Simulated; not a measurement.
# In2SbAs: how the settings move a single-point run, part 2 of 2

Question: which choices in the input matter for In2SbAs? The cell is built on a prototype (ordering on wurtzite) and needn't be the phase found in nature.

Reference level DFT, PBE, plane waves, PAW.

### Step 7. Changing settings: mixing.ndim 2

The input, input.yaml:

```yaml
crystal:
  lattice:
    - [4.4701911396, 0.0, 0.0]
    - [-2.2350955698, 3.8712990867, 0.0]
    - [0.0, 0.0, 7.3600104585]
  atoms:
    - { symbol: As, position: [0.6666666667, 0.3333333333, 0.0008839945] }
    - { symbol: Sb, position: [0.3333333333, 0.6666666667, 0.4975098338] }
    - { symbol: In, position: [0.6666666667, 0.3333333333, 0.6403791116] }
    - { symbol: In, position: [0.3333333333, 0.6666666667, 0.1112270602] }
kpoints:
  mp_grid: { grid: [6, 6, 2] }
hamiltonian:
  xc: pbe
scf:
  occupations: { method: fermi_dirac, width: 0.02 }
  n_extra_bands: 5
  mixing: { ndim: 2 }
  max_iter: 61
output:
  forces: true
  stress: true
  eigenvalues: true
```

The run is started by

```bash
$ dft run input.yaml --threads 4 --pin off --max-ram 3686MiB --backend cpu --events-out ev --progress --plain --runs-dir out
```

What it wrote, cut to the lines that bear on the results:

```text
Warning: RAYON_NUM_THREADS=4 ignored (pool sized by the plan → 4); use --threads N
scf.n_extra_bands = 5 over 28 filled bands (N_el = 56.0): the run solves 33 bands
[...]
Pseudopotentials: kind: paw
Pseudopotential: As, paw, valence charge 15, recommended cutoff 420 eV (normal), As.paw
Pseudopotential: Sb, paw, valence charge 15, recommended cutoff 420 eV (normal), Sb.paw
Pseudopotential: In, paw, valence charge 13, recommended cutoff 420 eV (normal), In.paw
Functional definition: PBE
[...]
Crystal: 4 atoms, lattice volume = 127.368 Å³
Basis set: ecut = 420 eV, 2539 PW (Γ), exchange–correlation on 60×60×100 points (8 copies of the dense FFT grid, shifted against one another)
Bands: 33, of which v1, the nominal top of the filled ones, is band 28 counted from 1 (27 counted from 0)
Symmetry: 6 space group operations
Space group: P3m1 (ITA 156), of the structure as read, at distance tolerance 5.0e-5 Å
k-points: 14 of 72 (time reversal used)
[...]
SCF iter   1: F=—  HF=-22536.909647 eV  |F-HF|=—  |Δ(HF+E_count)|=         —  Δρ=2.15e-3  dr2=1.70e-2  ethr=1.77e-3  ⟨swp⟩=7.4  Hψ=1998  notcnv=0
[...]
SCF iter   8: F=-22536.901970 eV  HF=-22536.901970 eV  |F-HF|=1.29e-8  |Δ(HF+E_count)|=   2.57e-7  Δρ=5.26e-6  dr2=7.83e-8  ethr=1.79e-10  ⟨swp⟩=9.4  Hψ=1947  notcnv=0
[...]
SCF converged after 8 iterations
Free energy (F): -22536.901970 eV
[...]
E sigma→0 (E₀):  -22536.901585 eV
Entropy (-TS):   -0.000770 eV (-0.193 meV/atom)
Fermi energy:    7.389346 eV
[...]
--- Forces (eV/Å), atoms counted from 1 ---
  atom   1  As     0.00000000     0.00000000     0.03770879
  atom   2  Sb     0.00000000    -0.00000000    -0.07071652
  atom   3  In     0.00000000     0.00000000     0.03460706
  atom   4  In     0.00000000    -0.00000000    -0.00165353
[...]
--- Stress (GPa, compression-positive) ---
        1.688581       0.000000       0.000000
        0.000000       1.688581      -0.000000
        0.000000       0.000000       1.591246
  P = ⅓ Tr σ = 1.6561 GPa (16.561 kbar)
--- Band table (eV; the first three rows and the last of 14) ---
[...]
```

It took 3.3 s on 4 threads of Arm Neoverse N1, shared host; peak memory 0.49 GiB.

With the changed mixing the energy agrees within 0.5 meV/atom.

### Step 8. Variant: preconditioner none

The input, input.yaml:

```yaml
crystal:
  lattice:
    - [4.4701911396, 0.0, 0.0]
    - [-2.2350955698, 3.8712990867, 0.0]
    - [0.0, 0.0, 7.3600104585]
  atoms:
    - { symbol: As, position: [0.6666666667, 0.3333333333, 0.0008839945] }
    - { symbol: Sb, position: [0.3333333333, 0.6666666667, 0.4975098338] }
    - { symbol: In, position: [0.6666666667, 0.3333333333, 0.6403791116] }
    - { symbol: In, position: [0.3333333333, 0.6666666667, 0.1112270602] }
kpoints:
  mp_grid: { grid: [6, 6, 2] }
hamiltonian:
  xc: pbe
scf:
  occupations: { method: fermi_dirac, width: 0.02 }
  n_extra_bands: 5
  mixing: { preconditioner: none }
output:
  forces: true
  stress: true
  eigenvalues: true
```

The run is started by

```bash
$ dft run input.yaml --threads 4 --pin off --max-ram 3686MiB --backend cpu --events-out ev --progress --plain --runs-dir out
```

What it wrote, cut to the lines that bear on the results:

```text
Warning: RAYON_NUM_THREADS=4 ignored (pool sized by the plan → 4); use --threads N
scf.n_extra_bands = 5 over 28 filled bands (N_el = 56.0): the run solves 33 bands
[...]
Pseudopotentials: kind: paw
Pseudopotential: As, paw, valence charge 15, recommended cutoff 420 eV (normal), As.paw
Pseudopotential: Sb, paw, valence charge 15, recommended cutoff 420 eV (normal), Sb.paw
Pseudopotential: In, paw, valence charge 13, recommended cutoff 420 eV (normal), In.paw
Functional definition: PBE
[...]
Crystal: 4 atoms, lattice volume = 127.368 Å³
Basis set: ecut = 420 eV, 2539 PW (Γ), exchange–correlation on 60×60×100 points (8 copies of the dense FFT grid, shifted against one another)
Bands: 33, of which v1, the nominal top of the filled ones, is band 28 counted from 1 (27 counted from 0)
Symmetry: 6 space group operations
Space group: P3m1 (ITA 156), of the structure as read, at distance tolerance 5.0e-5 Å
k-points: 14 of 72 (time reversal used)
[...]
SCF iter   1: F=—  HF=-22536.909647 eV  |F-HF|=—  |Δ(HF+E_count)|=         —  Δρ=2.15e-3  dr2=1.70e-2  ethr=1.77e-3  ⟨swp⟩=7.4  Hψ=1998  notcnv=0
[...]
SCF iter   7: F=-22536.901970 eV  HF=-22536.901970 eV  |F-HF|=1.03e-8  |Δ(HF+E_count)|=   4.25e-6  Δρ=1.01e-5  dr2=8.11e-8  ethr=1.79e-10  ⟨swp⟩=8.4  Hψ=2280  notcnv=0
[...]
SCF converged after 7 iterations
Free energy (F): -22536.901970 eV
[...]
E sigma→0 (E₀):  -22536.901585 eV
Entropy (-TS):   -0.000770 eV (-0.193 meV/atom)
Fermi energy:    7.389338 eV
[...]
--- Forces (eV/Å), atoms counted from 1 ---
  atom   1  As     0.00000000     0.00000000     0.03773391
  atom   2  Sb     0.00000000    -0.00000000    -0.07068502
  atom   3  In     0.00000000     0.00000000     0.03464453
  atom   4  In     0.00000000    -0.00000000    -0.00170999
[...]
--- Stress (GPa, compression-positive) ---
        1.688432       0.000000       0.000000
        0.000000       1.688432       0.000000
        0.000000      -0.000000       1.591173
  P = ⅓ Tr σ = 1.6560 GPa (16.560 kbar)
--- Band table (eV; the first three rows and the last of 14) ---
[...]
```

It took 3.1 s on 4 threads of Arm Neoverse N1, shared host; peak memory 0.48 GiB.

Energy and cycle count are those of the reference, so the change (mixing) left the result and the number of cycles as they were.

### Step 9. Variant: mp_grid.shift [0.5, 0.5, 0.5]

The input, input.yaml:

```yaml
crystal:
  lattice:
    - [4.4701911396, 0.0, 0.0]
    - [-2.2350955698, 3.8712990867, 0.0]
    - [0.0, 0.0, 7.3600104585]
  atoms:
    - { symbol: As, position: [0.6666666667, 0.3333333333, 0.0008839945] }
    - { symbol: Sb, position: [0.3333333333, 0.6666666667, 0.4975098338] }
    - { symbol: In, position: [0.6666666667, 0.3333333333, 0.6403791116] }
    - { symbol: In, position: [0.3333333333, 0.6666666667, 0.1112270602] }
kpoints:
  mp_grid: { grid: [6, 6, 2], shift: [0.5, 0.5, 0.5] }
hamiltonian:
  xc: pbe
scf:
  occupations: { method: fermi_dirac, width: 0.02 }
  n_extra_bands: 5
output:
  forces: true
  stress: true
  eigenvalues: true
```

The run is started by

```bash
$ dft run input.yaml --threads 4 --pin off --max-ram 3686MiB --backend cpu --events-out ev --progress --plain --runs-dir out
```

What it wrote, cut to the lines that bear on the results:

```text
Warning: crystal.symmetry: narrowed to the stabiliser of the k-point mesh — unitary ops 6 → 2; excluded 4 operations that carry a point of the 6×6×2 mesh (shift [0.5, 0.5, 0.5]) off the mesh (the run samples exactly the mesh kpoints.mp_grid names, as under crystal.symmetry.detect: false, [...]
Warning: RAYON_NUM_THREADS=4 ignored (pool sized by the plan → 4); use --threads N
scf.n_extra_bands = 5 over 28 filled bands (N_el = 56.0): the run solves 33 bands
[...]
Pseudopotentials: kind: paw
Pseudopotential: As, paw, valence charge 15, recommended cutoff 420 eV (normal), As.paw
Pseudopotential: Sb, paw, valence charge 15, recommended cutoff 420 eV (normal), Sb.paw
Pseudopotential: In, paw, valence charge 13, recommended cutoff 420 eV (normal), In.paw
Functional definition: PBE
[...]
Crystal: 4 atoms, lattice volume = 127.368 Å³
Basis set: ecut = 420 eV, 2539 PW (Γ), exchange–correlation on 60×60×100 points (8 copies of the dense FFT grid, shifted against one another)
Bands: 33, of which v1, the nominal top of the filled ones, is band 28 counted from 1 (27 counted from 0)
Symmetry: 2 space group operations
k-points: 21 of 72 (time reversal used)
[...]
SCF iter   1: F=—  HF=-22536.891740 eV  |F-HF|=—  |Δ(HF+E_count)|=         —  Δρ=2.20e-3  dr2=2.13e-2  ethr=1.77e-3  ⟨swp⟩=7.2  Hψ=2969  notcnv=0
[...]
SCF iter   7: F=-22536.882645 eV  HF=-22536.882645 eV  |F-HF|=7.87e-8  |Δ(HF+E_count)|=   1.05e-7  Δρ=4.85e-6  dr2=3.37e-8  ethr=1.79e-10  ⟨swp⟩=9.8  Hψ=3292  notcnv=0
[...]
SCF converged after 7 iterations
Free energy (F): -22536.882645 eV
[...]
E sigma→0 (E₀):  -22536.882645 eV
Fermi energy:    7.528007 eV
[...]
--- Forces (eV/Å), atoms counted from 1 ---
  atom   1  As     0.00390235    -0.00225302     0.02983955
  atom   2  Sb    -0.00256687     0.00148199     0.01552969
  atom   3  In     0.00062792    -0.00036253    -0.04049163
  atom   4  In    -0.00196445     0.00113418    -0.00489589
[...]
--- Stress (GPa, compression-positive) ---
        1.487503       0.075756       0.002202
        0.075756       1.574979      -0.001271
        0.002202      -0.001271       1.770813
  P = ⅓ Tr σ = 1.6111 GPa (16.111 kbar)
--- Band table (eV; the first three rows and the last of 21) ---
[...]
```

It took 4.6 s on 4 threads of Arm Neoverse N1, shared host; peak memory 0.5 GiB.

Changing the k-point mesh moves the energy by +4.8 meV/atom, and a gap of 0.72 eV opens on the mesh and the largest force goes from 0.07 to 0.04 eV/Å. Sampling errors of the energy have no fixed sign. A gap read on a mesh depends on which points the mesh holds, and a coarse mesh shifts the density too.

### Step 10. Comparison

This closing draws on all 2 parts.

```csv
run,ending,energy change,pressure (GPa),gap (eV),force (eV/Å),cycles,time
reference,converged,0,1.7,0.00,0.07,7,4.2 s
1: preconditioner kerker,converged,0.0 meV/atom,1.7,0.00,0.07,9,3.5 s
"2: occupations.method fixed, width left out",converged,+0.1 meV/atom (σ→0),1.7,0.00,0.07,7,3.5 s
3: preconditioner resta,converged,0.0 meV/atom,1.7,0.00,0.07,8,3.4 s
4: mixing.ndim 2,converged,0.0 meV/atom,1.7,0.00,0.07,8,3.3 s
5: preconditioner none,converged,0.0 meV/atom,1.7,0.00,0.07,7,3.1 s
"6: mp_grid.shift [0.5, 0.5, 0.5]",converged,+4.8 meV/atom,1.6,0.72,0.04,7,4.6 s
```

Times don't compare one to one where runs were asked for different outputs or read a saved state (see the inputs); cycles may leave out searches for a lower state.

Residual by cycle in the longest SCF loop of each run; runs are numbered as in the table. The quantity is the density residual dr2, in eV.

```csv
cycle,reference,run 1,run 2,run 3,run 4,run 5,run 6
1,0.017,0.017,0.0171,0.017,0.017,0.017,0.0213
2,0.0139,0.00689,0.00233,0.00552,0.0139,0.00552,0.00291
3,0.00118,0.00144,2.8e-4,5.6e-4,0.00118,3.8e-4,3.4e-4
4,6.8e-5,5.0e-4,4.3e-5,7.0e-5,2.2e-4,1.4e-4,4.8e-5
5,1.7e-6,1.0e-4,1.8e-6,1.7e-5,6.4e-6,1.0e-5,2.4e-6
6,2.8e-7,1.1e-5,2.3e-7,5.8e-6,7.5e-7,1.9e-6,3.5e-7
7,1.4e-8,3.1e-6,2.6e-8,7.8e-7,1.4e-7,8.1e-8,3.4e-8
8,-,1.1e-6,-,3.4e-8,7.8e-8,-,-
9,-,8.5e-8,-,-,-,-,-
```

Semilocal functionals close small gaps, so the missing gap need not be the real solid's.
